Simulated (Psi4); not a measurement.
**C2H3IO (SMILES O/C=C\I): MP2/def2-SVPD (density fitting, core potential, density fitting for correlation, sweep point 4)**

Wanted: a single-point energy of C2H3IO. Input form: a Python script.

The calculation is run with Psi4 1.11.

5 further runs of the same task are left out: 5 set aside as unsound or not needed.

## 1. The system as given

C2H3IO has 7 atoms, charge 0, and is taken as a singlet. As SMILES, `O/C=C\I`. The coordinates come from a PBE0-D4/def2-TZVP relaxation. This is one conformer, not always the lowest.

Bond lengths: O1–C2 1.336 Å, C2–C3 1.329 Å, C3–I4 2.075 Å, O1–H5 0.970 Å, C2–H6 1.085 Å, C3–H7 1.078 Å. Angles: O1–C2–C3 127.7°, C2–C3–I4 121.2°, O1–C2–H6 112.3°, C3–C2–H6 120.1°, C2–O1–H5 108.7°, C2–C3–H7 122.8°, I4–C3–H7 116.0°.

## 2. The energy at MP2/def2-SVPD (density fitting, core potential, density fitting for correlation, sweep point 4)

Input file job.py:

```python
import psi4

psi4.set_memory('1600 MB')
psi4.set_num_threads(1)
psi4.set_output_file('psi4.out', False)

molecule = psi4.geometry("""
0 1
O     -0.747500     1.316000     0.145600
C      0.336300     0.544700     0.274300
C      0.471000    -0.731100    -0.072100
I     -1.099700    -1.785500    -0.925500
H     -1.457000     0.790100    -0.255100
H      1.170400     1.078300     0.719000
H      1.387900    -1.280500     0.068300
symmetry c1
""")

psi4.set_options(dict(basis='def2-SVPD', scf_type='df', num_frozen_docc=7, scf_initial_accelerator='ediis'))

energy_value, wavefunction = psi4.energy('mp2', return_wfn=True)
print(f'mp2 energy: {energy_value:.10f} Eh')
```

Launch:

```console
$ python job.py
```

psi4.out:

```text
Psi4 1.11 release

   => Loading Basis Set <=

    Name: DEF2-SVPD
    Role: ORBITAL
    Keyword: BASIS

    !!!  WARNING: ECP capability is in beta. Please check occupations closely.  !!!

         ---------------------------------------------------------
                                   SCF
                              RHF Reference
                        1 Threads,   1525 MiB Core
         ---------------------------------------------------------

  ==> Geometry <==

    Molecular point group: c1
    Full point group: C1

    Geometry (in Angstrom), charge = 0, multiplicity = 1:

       Center              X                  Y                   Z               Mass
    ------------   -----------------  -----------------  -----------------  -----------------
         O            0.080614165334     2.535276350639     0.805655178131    15.994914619570
         C            1.164414165334     1.763976350639     0.934355178131    12.000000000000
         C            1.299114165334     0.488176350639     0.587955178131    12.000000000000
         I           -0.271585834666    -0.566223649361    -0.265444821869   126.904471900000
         H           -0.628885834666     2.009376350639     0.404955178131     1.007825032230
         H            1.998514165334     2.297576350639     1.379055178131     1.007825032230
         H            2.216014165334    -0.061223649361     0.728355178131     1.007825032230

  Running in c1 symmetry.

  Rotational constants: A =      0.47770  B =      0.06750  C =      0.05915 [cm^-1]
  Rotational constants: A =  14321.23453  B =   2023.74615  C =   1773.17697 [MHz]
  Nuclear repulsion =  174.054853305433625

  Charge       = 0
  Multiplicity = 1
  Electrons    = 48
  Nalpha       = 24
  Nbeta        = 24

  ==> Algorithm <==

  SCF Algorithm Type is DF.
  DIIS enabled.
  MOM disabled.
  Fractional occupation disabled.
  Guess Type is SAD.
  Energy threshold   = 1.00e-08
  Density threshold  = 1.00e-08
  Integral threshold = 1.00e-12

  ==> Primary Basis <==

  Basis Set: DEF2-SVPD
    Blend: DEF2-SVPD
    Number of shells: 50
    Number of basis functions: 122
    Number of Cartesian functions: 131
    Spherical Harmonics?: true
    Max angular momentum: 2

  Core potential: DEF2-SVPD
    Number of shells: 4
    Number of ECP primitives: 29
    Number of ECP core electrons: 28
    Max angular momentum: 3

   => Loading Basis Set <=

    Name: (DEF2-SVPD AUX)
    Role: JKFIT
    Keyword: DF_BASIS_SCF

  ==> Integral Setup <==

  DFHelper Memory: AOs need 0.061 GiB; user supplied 1.118 GiB.
  SCF_SUBTYPE=INCORE selected. In-core MEM_DF algorithm will be used.
  Using in-core AOs.

  ==> MemDFJK: Density-Fitted J/K Matrices <==

    J tasked:                   Yes
    K tasked:                   Yes
    wK tasked:                   No
    Memory [MiB]:              1144
    Algorithm:                 Core
    Schwarz Cutoff:           1E-12
    Mask sparsity (%):       0.6316
    Fitting Condition:        1E-10

   => Auxiliary Basis Set <=

  Basis Set: (DEF2-SVPD AUX)
    Blend: DEF2-UNIVERSAL-JKFIT
    Number of shells: 139
    Number of basis functions: 499
    Number of Cartesian functions: 640
    Spherical Harmonics?: true
    Max angular momentum: 5

  Minimum eigenvalue in the overlap matrix is 8.3022844726E-05.
  Reciprocal condition number of the overlap matrix is 9.0675173933E-06.
    Using symmetric orthogonalization.

  ==> Pre-Iterations <==

  SCF Guess: Superposition of Atomic Densities via on-the-fly atomic UHF (no occupation information).

   -------------------------
    Irrep   Nso     Nmo
   -------------------------
     A        122     122
   -------------------------
    Total     122     122
   -------------------------

  ==> Iterations <==

                           Total Energy        Delta E     RMS |[F,P]|

   @DF-RHF iter SAD:  -446.04356054789605   -4.46044e+02   0.00000e+00
   @DF-RHF iter   1:  -448.57424280027573   -2.53068e+00   5.70832e-03 EDIIS/DIIS
   @DF-RHF iter   2:  -448.81380533826740   -2.39563e-01   2.64600e-03 EDIIS/DIIS
   @DF-RHF iter   3:  -448.85447851540499   -4.06732e-02   3.93503e-04 EDIIS/DIIS
   @DF-RHF iter   4:  -448.85612064469711   -1.64213e-03   1.78555e-04 EDIIS/DIIS
   @DF-RHF iter   5:  -448.85642056529275   -2.99921e-04   3.96175e-05 DIIS
   @DF-RHF iter   6:  -448.85644956634428   -2.90011e-05   1.97974e-05 DIIS
   @DF-RHF iter   7:  -448.85645471398351   -5.14764e-06   6.99530e-06 DIIS
   @DF-RHF iter   8:  -448.85645607392507   -1.35994e-06   2.17552e-06 DIIS
   @DF-RHF iter   9:  -448.85645618566548   -1.11740e-07   7.49836e-07 DIIS
   @DF-RHF iter  10:  -448.85645619594010   -1.02746e-08   2.11900e-07 DIIS
   @DF-RHF iter  11:  -448.85645619690234   -9.62245e-10   6.78323e-08 DIIS
   @DF-RHF iter  12:  -448.85645619700989   -1.07548e-10   1.55694e-08 DIIS
   @DF-RHF iter  13:  -448.85645619701620   -6.30962e-12   4.18814e-09 DIIS
  Energy and wave function converged.

  ==> Post-Iterations <==

    Orbital Energies [Eh]
    ---------------------

    Doubly Occupied:

       1A    -20.612086     2A    -11.331714     3A    -11.279843
       4A     -7.748166     5A     -5.604368     6A     -5.593034
       7A     -5.592153     8A     -2.300178     9A     -2.294951
      10A     -2.294167    11A     -2.282423    12A     -2.282398
      13A     -1.417848    14A     -1.053261    15A     -0.917794
      16A     -0.820488    17A     -0.713880    18A     -0.668213
      19A     -0.606755    20A     -0.576707    21A     -0.486889
      22A     -0.430441    23A     -0.385056    24A     -0.337438

    Virtual:

      25A      0.058408    26A      0.081242    27A      0.089243
      28A      0.093220    29A      0.112504    30A      0.139446
      31A      0.141435    32A      0.152875    33A      0.173009
      34A      0.175737    35A      0.202669    36A      0.206678
      37A      0.209389    38A      0.234754    39A      0.256185
      40A      0.265404    41A      0.280149    42A      0.291988
      43A      0.313330    44A      0.323721    45A      0.350515
      46A      0.361461    47A      0.362785    48A      0.402099
      49A      0.408979    50A      0.422899    51A      0.461175
      52A      0.472766    53A      0.491197    54A      0.495349
      55A      0.498123    56A      0.509311    57A      0.525801
      58A      0.557526    59A      0.570145    60A      0.584531
      61A      0.612736    62A      0.624763    63A      0.664678
      64A      0.697931    65A      0.716427    66A      0.723779
      67A      0.730902    68A      0.753922    69A      0.764021
      70A      0.784291    71A      0.807338    72A      0.833849
      73A      0.851101    74A      0.857205    75A      0.897945
      76A      0.907433    77A      0.908561    78A      0.956878
      79A      1.003503    80A      1.143808    81A      1.166346
      82A      1.175319    83A      1.192889    84A      1.218351
      85A      1.270998    86A      1.346589    87A      1.375828
      88A      1.411771    89A      1.435381    90A      1.572403
      91A      1.656197    92A      1.667902    93A      1.853103
      94A      1.857483    95A      1.950137    96A      1.977053
      97A      2.043772    98A      2.111034    99A      2.121426
     100A      2.149095   101A      2.220291   102A      2.283349
     103A      2.336458   104A      2.362176   105A      2.443220
     106A      2.443963   107A      2.528092   108A      2.670456
     109A      2.773784   110A      2.940192   111A      3.122537
     112A      3.199198   113A      3.327847   114A      3.430569
     115A      3.491561   116A      3.747420   117A      3.951711
     118A      4.333695   119A     19.397373   120A     19.767447
     121A     20.254617   122A     56.904574

    Final Occupation by Irrep:
              A
    DOCC [    24 ]
    NA   [    24 ]
    NB   [    24 ]

  @DF-RHF Final Energy:  -448.85645619701620

   => Energetics <=

    Nuclear Repulsion Energy =            174.0548533054336247
    One-Electron Energy =               -1070.5621146480530115
    Two-Electron Energy =                 447.6508051456031581
    Total Energy =                       -448.8564561970162003

Computation Completed

Properties will be evaluated at   0.000000,   0.000000,   0.000000 [a0]

Properties computed using the SCF density matrix

 Multipole Moments:

 ------------------------------------------------------------------------------------
     Multipole            Electronic (a.u.)      Nuclear  (a.u.)        Total (a.u.)
 ------------------------------------------------------------------------------------

 L = 1.  Multiply by 2.5417464519 to convert [e a0] to [Debye]
 Dipole X            :        -22.7736411           23.0963838            0.3227427
 Dipole Y            :        -45.1848610           45.1366090           -0.0482520
 Dipole Z            :        -21.5535557           21.6474714            0.0939157
 Magnitude           :                                                    0.3395751

 ------------------------------------------------------------------------------------

	total time  =          3 seconds =       0.05 minutes

  //>>>>>>>>>>>>>>>>>>>>>>>>>>>>>>>>>>>//
  //               DFMP2               //
  //<<<<<<<<<<<<<<<<<<<<<<<<<<<<<<<<<<<//

   => Loading Basis Set <=

    Name: (DEF2-SVPD AUX)
    Role: RIFIT
    Keyword: DF_BASIS_MP2

	 --------------------------------------------------------
	                          DF-MP2
	      2nd-Order Density-Fitted Moller-Plesset Theory
	              RMP2 Wavefunction,   1 Threads

	 --------------------------------------------------------

   => Auxiliary Basis Set <=

  Basis Set: (DEF2-SVPD AUX)
    Blend: DEF2-SVPD-RI
    Number of shells: 121
    Number of basis functions: 391
    Number of Cartesian functions: 465
    Spherical Harmonics?: true
    Max angular momentum: 4

	 --------------------------------------------------------
	                 NBF =   122, NAUX =   391
	 --------------------------------------------------------
	   CLASS    FOCC     OCC    AOCC    AVIR     VIR    FVIR
	   PAIRS       7      24      17      98      98       0
	 --------------------------------------------------------

	-----------------------------------------------------------
	 ==================> DF-MP2 Energies <====================
	-----------------------------------------------------------
	 Reference Energy          =    -448.8564561970162003 [Eh]
	 Singles Energy            =      -0.0000000000000000 [Eh]
	 Same-Spin Energy          =      -0.1625955201264620 [Eh]
	 Opposite-Spin Energy      =      -0.4397690125927514 [Eh]
	 Correlation Energy        =      -0.6023645327192134 [Eh]
	 Total Energy              =    -449.4588207297354074 [Eh]
	-----------------------------------------------------------
	 ================> DF-SCS-MP2 Energies <==================
	-----------------------------------------------------------
	 SCS Same-Spin Scale       =       0.3333333333333333 [-]
	 SCS Opposite-Spin Scale   =       1.2000000000000000 [-]
	 SCS Same-Spin Energy      =      -0.0541985067088207 [Eh]
	 SCS Opposite-Spin Energy  =      -0.5277228151113017 [Eh]
	 SCS Correlation Energy    =      -0.5819213218201224 [Eh]
	 SCS Total Energy          =    -449.4383775188363188 [Eh]
	-----------------------------------------------------------

	total time  =          0 seconds =       0.00 minutes
```

Standard output:

```text
mp2 energy: -449.4588207297 Eh
```

Run time: 4.5 s. Hardware: 1 thread of AMD EPYC 7R32 (Zen 2), shared host; peak memory 0.25 GiB.

## 3. What came out

At MP2/def2-SVPD (density fitting, core potential, density fitting for correlation, sweep point 4), 7 core orbitals frozen:

```
                                   quantity          value
                               total energy  -449.45882 Eh
        HOMO energy (Hartree–Fock orbitals)       -9.18 eV
        LUMO energy (Hartree–Fock orbitals)        1.59 eV
      HOMO–LUMO gap (Hartree–Fock orbitals)       10.77 eV
correlation energy (7 core orbitals frozen)     -602.4 mEh
```
